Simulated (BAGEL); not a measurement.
# C4H12Si (tetramethylsilane): RI-MP2/6-31G(d) (density fitting with cc-pvqz-jkfit, spherical functions)

What is the energy change on altering one bond length of C4H12Si (tetramethylsilane) at RI-MP2/6-31G* (density fitting with cc-pvqz-jkfit, spherical functions)? 

Program for the calculation: BAGEL 1.2.2.

## (1) The system as given

C4H12Si has 17 atoms, charge 0, and is taken as a singlet. SMILES: `C[Si](C)(C)C`. The coordinates come from a PBE0-D4/def2-TZVP relaxation.

Bond lengths: C1–Si2 1.876 Å, Si2–C3 1.876 Å, Si2–C4 1.876 Å, Si2–C5 1.876 Å, C1–H6 1.093 Å, C1–H7 1.093 Å, C1–H8 1.093 Å, C3–H9 1.093 Å, C3–H10 1.093 Å, C3–H11 1.093 Å, C4–H12 1.093 Å, C4–H13 1.093 Å, C4–H14 1.093 Å, C5–H15 1.093 Å, C5–H16 1.093 Å, C5–H17 1.093 Å. Some angles: C1–Si2–C3 109.5°, C1–Si2–C4 109.5°, C1–Si2–C5 109.5°, C3–Si2–C4 109.5°, C3–Si2–C5 109.5°, C4–Si2–C5 109.5°, Si2–C1–H6 111.2°, Si2–C1–H7 111.2°, Si2–C1–H8 111.2°, Si2–C3–H9 111.2°.

## (2) A single-point energy at RI-MP2/6-31G(d) (density fitting with cc-pvqz-jkfit, spherical functions)

The input, input.json:

```json
{ "bagel": [

{
  "title": "molecule",
  "basis": "6-31gs.json",
  "df_basis": "cc-pvqz-jkfit",
  "angstrom": true,
  "geometry": [
    { "atom": "C", "xyz": [      -0.369270,       0.858680,      -1.626320 ] },
    { "atom": "Si", "xyz": [      -0.000040,       0.000030,       0.000050 ] },
    { "atom": "C", "xyz": [       1.621840,       0.640630,       0.691330 ] },
    { "atom": "C", "xyz": [       0.128820,      -1.849550,      -0.284830 ] },
    { "atom": "C", "xyz": [      -1.381400,       0.350260,       1.219860 ] },
    { "atom": "H", "xyz": [      -0.449460,       1.940930,      -1.492250 ] },
    { "atom": "H", "xyz": [      -1.311550,       0.505580,      -2.054230 ] },
    { "atom": "H", "xyz": [       0.420030,       0.671710,      -2.359630 ] },
    { "atom": "H", "xyz": [       1.865720,       0.155310,       1.640370 ] },
    { "atom": "H", "xyz": [       1.576460,       1.718340,       0.870620 ] },
    { "atom": "H", "xyz": [       2.447590,       0.452770,      -0.000420 ] },
    { "atom": "H", "xyz": [       0.343320,      -2.378710,       0.647710 ] },
    { "atom": "H", "xyz": [       0.928170,      -2.085290,      -0.992750 ] },
    { "atom": "H", "xyz": [      -0.803640,      -2.252680,      -0.689400 ] },
    { "atom": "H", "xyz": [      -2.341810,      -0.012860,       0.843790 ] },
    { "atom": "H", "xyz": [      -1.193700,      -0.138250,       2.179960 ] },
    { "atom": "H", "xyz": [      -1.481050,       1.423130,       1.406160 ] }
  ]
},

{ "title": "hf" },

{ "title": "mp2", "ncore": 9 }

]}
```

The basis set 6-31G* is read from a file made from the Basis Set Exchange's data (not shown).

On the command line:

```console
BAGEL_NUM_THREADS=1 BAGEL input.json > input.out
```

The log of the run:

```text
* using 1 threads per process

  ===============================================================
  ===============================================================

  *** Geometry ***

  { "atom" : "C", "xyz" : [     -0.697819,      1.622670,     -3.073299 ] },
  { "atom" : "Si", "xyz" : [     -0.000076,      0.000057,      0.000094 ] },
  { "atom" : "C", "xyz" : [      3.064833,      1.210615,      1.306424 ] },
  { "atom" : "C", "xyz" : [      0.243435,     -3.495143,     -0.538251 ] },
  { "atom" : "C", "xyz" : [     -2.610468,      0.661895,      2.305201 ] },
  { "atom" : "H", "xyz" : [     -0.849356,      3.667826,     -2.819944 ] },
  { "atom" : "H", "xyz" : [     -2.478470,      0.955408,     -3.881932 ] },
  { "atom" : "H", "xyz" : [      0.793742,      1.269348,     -4.459054 ] },
  { "atom" : "H", "xyz" : [      3.525700,      0.293493,      3.099850 ] },
  { "atom" : "H", "xyz" : [      2.979078,      3.247192,      1.645233 ] },
  { "atom" : "H", "xyz" : [      4.625275,      0.855611,     -0.000794 ] },
  { "atom" : "H", "xyz" : [      0.648781,     -4.495110,      1.223995 ] },
  { "atom" : "H", "xyz" : [      1.753987,     -3.940627,     -1.876026 ] },
  { "atom" : "H", "xyz" : [     -1.518660,     -4.256948,     -1.302777 ] },
  { "atom" : "H", "xyz" : [     -4.425380,     -0.024302,      1.594532 ] },
  { "atom" : "H", "xyz" : [     -2.255766,     -0.261255,      4.119527 ] },
  { "atom" : "H", "xyz" : [     -2.798779,      2.689326,      2.657257 ] },

  Number of auxiliary basis functions:     1184

  Since a DF basis is specified, we compute 2- and 3-index integrals:
    o Being stored without compression. Storage requirement is 0.091 GB

  Number of basis functions:       98
  Number of electrons      :       50

    * METHOD: MOLECULE                             2.13

  *** RHF ***

  === Nuclear Repulsion ===
   246.3958483370

      * DIIS with orbital gradients will be used.

  === RHF iteration (6-31gs.json) ===
      0       -447.23909020          0.01390662           0.44
      1       -447.38991379          0.00468548           0.45
      2       -447.40907710          0.00122891           0.45
      3       -447.41051952          0.00008961           0.44
      4       -447.41053095          0.00003084           0.46
      5       -447.41053184          0.00000340           0.42
      6       -447.41053186          0.00000083           0.47
      7       -447.41053186          0.00000009           0.41
      8       -447.41053186          0.00000002           0.46
      9       -447.41053186          0.00000001           0.40
    * SCF iteration converged.

    * Permanent dipole moment:
           (    0.000066,    -0.000039,    -0.000059) a.u.

    * METHOD: HF                                   5.22

  *** RHF ***

  === Nuclear Repulsion ===
   246.3958483370

      * DIIS with orbital gradients will be used.

  === RHF iteration (6-31gs.json) ===
      0       -447.41053186          0.00000000           0.44
    * SCF iteration converged.

    * Permanent dipole moment:
           (    0.000066,    -0.000039,    -0.000059) a.u.

  === DF-MP2 calculation ===

    * freezing 9 orbitals
    * 3-index integral transformation done
    * assembly done

      MP2 correlation energy:   -0.6055235325      0.30

      MP2 total energy:       -448.0160553898

    * METHOD: MP2                                  1.25

  ===============================================================
```

Wall time 9 s (1 thread of Arm Neoverse V2, shared host); peak memory 0.32 GiB.

## (3) The distorted shape

The input, input.json:

```json
{ "bagel": [

{
  "title": "molecule",
  "basis": "6-31gs.json",
  "df_basis": "cc-pvqz-jkfit",
  "angstrom": true,
  "geometry": [
    { "atom": "C", "xyz": [      -0.425579,       1.005231,      -1.914346 ] },
    { "atom": "Si", "xyz": [      -0.056349,       0.146581,      -0.287976 ] },
    { "atom": "C", "xyz": [       1.565531,       0.787181,       0.403304 ] },
    { "atom": "C", "xyz": [       0.072511,      -1.702999,      -0.572856 ] },
    { "atom": "C", "xyz": [      -1.437709,       0.496811,       0.931834 ] },
    { "atom": "H", "xyz": [      -0.505769,       2.087481,      -1.780276 ] },
    { "atom": "H", "xyz": [      -1.367859,       0.652131,      -2.342256 ] },
    { "atom": "H", "xyz": [       0.363721,       0.818261,      -2.647656 ] },
    { "atom": "H", "xyz": [       1.809411,       0.301861,       1.352344 ] },
    { "atom": "H", "xyz": [       1.520151,       1.864891,       0.582594 ] },
    { "atom": "H", "xyz": [       2.391281,       0.599321,      -0.288446 ] },
    { "atom": "H", "xyz": [       0.287011,      -2.232159,       0.359684 ] },
    { "atom": "H", "xyz": [       0.871861,      -1.938739,      -1.280776 ] },
    { "atom": "H", "xyz": [      -0.859949,      -2.106129,      -0.977426 ] },
    { "atom": "H", "xyz": [      -2.398119,       0.133691,       0.555764 ] },
    { "atom": "H", "xyz": [      -1.193700,      -0.138250,       2.179960 ] },
    { "atom": "H", "xyz": [      -1.537359,       1.569681,       1.118134 ] }
  ]
},

{ "title": "hf", "charge": 0 },

{ "title": "mp2", "charge": 0, "ncore": 9 }

]}
```

The basis set 6-31G* is read from a file made from the Basis Set Exchange's data (not shown).

On the command line:

```console
BAGEL_NUM_THREADS=1 BAGEL input.json > input.out
```

The log of the run:

```text
* using 1 threads per process

  ===============================================================
  ===============================================================

  *** Geometry ***

  { "atom" : "C", "xyz" : [     -0.804228,      1.899611,     -3.617590 ] },
  { "atom" : "Si", "xyz" : [     -0.106484,      0.276998,     -0.544196 ] },
  { "atom" : "C", "xyz" : [      2.958425,      1.487557,      0.762134 ] },
  { "atom" : "C", "xyz" : [      0.137026,     -3.218202,     -1.082541 ] },
  { "atom" : "C", "xyz" : [     -2.716876,      0.938837,      1.760911 ] },
  { "atom" : "H", "xyz" : [     -0.955765,      3.944767,     -3.364234 ] },
  { "atom" : "H", "xyz" : [     -2.584879,      1.232349,     -4.426222 ] },
  { "atom" : "H", "xyz" : [      0.687333,      1.546289,     -5.003345 ] },
  { "atom" : "H", "xyz" : [      3.419291,      0.570435,      2.555560 ] },
  { "atom" : "H", "xyz" : [      2.872669,      3.524133,      1.100943 ] },
  { "atom" : "H", "xyz" : [      4.518866,      1.132553,     -0.545084 ] },
  { "atom" : "H", "xyz" : [      0.542372,     -4.218169,      0.679704 ] },
  { "atom" : "H", "xyz" : [      1.647579,     -3.663686,     -2.420316 ] },
  { "atom" : "H", "xyz" : [     -1.625068,     -3.980007,     -1.847067 ] },
  { "atom" : "H", "xyz" : [     -4.531788,      0.252639,      1.050242 ] },
  { "atom" : "H", "xyz" : [     -2.255766,     -0.261255,      4.119527 ] },
  { "atom" : "H", "xyz" : [     -2.905187,      2.966267,      2.112967 ] },

  Number of auxiliary basis functions:     1184

  Since a DF basis is specified, we compute 2- and 3-index integrals:
    o Being stored without compression. Storage requirement is 0.091 GB

  Number of basis functions:       98
  Number of electrons      :       50

    * METHOD: MOLECULE                             2.22

  *** RHF ***

  === Nuclear Repulsion ===
   245.2069207440

      * DIIS with orbital gradients will be used.

  === RHF iteration (6-31gs.json) ===
      0       -447.19864941          0.01382758           0.47
      1       -447.34754670          0.00475634           0.41
      2       -447.36743467          0.00128486           0.45
      3       -447.36902420          0.00011950           0.44
      4       -447.36904265          0.00004588           0.42
      5       -447.36904507          0.00000893           0.45
      6       -447.36904520          0.00000317           0.41
      7       -447.36904521          0.00000094           0.45
      8       -447.36904521          0.00000014           0.39
      9       -447.36904521          0.00000005           0.45
     10       -447.36904521          0.00000001           0.43
     11       -447.36904521          0.00000000           0.44
    * SCF iteration converged.

    * Permanent dipole moment:
           (    0.015748,    -0.067416,     0.147986) a.u.

    * METHOD: HF                                   6.05

  *** RHF ***

  === Nuclear Repulsion ===
   245.2069207440

      * DIIS with orbital gradients will be used.

  === RHF iteration (6-31gs.json) ===
      0       -447.36904521          0.00000000           0.40
    * SCF iteration converged.

    * Permanent dipole moment:
           (    0.015748,    -0.067416,     0.147986) a.u.

  === DF-MP2 calculation ===

    * freezing 9 orbitals
    * 3-index integral transformation done
    * assembly done

      MP2 correlation energy:   -0.6088701626      0.31

      MP2 total energy:       -447.9779153757

    * METHOD: MP2                                  1.20

  ===============================================================
```

It took 9.9 s on 1 thread of Arm Neoverse V2, shared host; peak memory 0.31 GiB.

## (4) Results

Level: RI-MP2/6-31G* (density fitting with cc-pvqz-jkfit, spherical functions), 9 core orbitals frozen.

| quantity | value |
| --- | --- |
| first shape: total energy | -448.01606 Eh |
| first shape: correlation energy (9 core orbitals frozen) | -605.5 mEh |
| distorted shape: total energy | -447.97792 Eh |
| distorted shape: correlation energy (9 core orbitals frozen) | -608.9 mEh |
| energy change with the C5–H16 bond stretched from 1.093 to 1.421 Å | 1.038 eV |

With the C5–H16 bond stretched from 1.093 to 1.421 Å the energy rises by 1.04 eV (100 kJ/mol). The first shape isn't relaxed at this level, so the change isn't measured from a minimum.
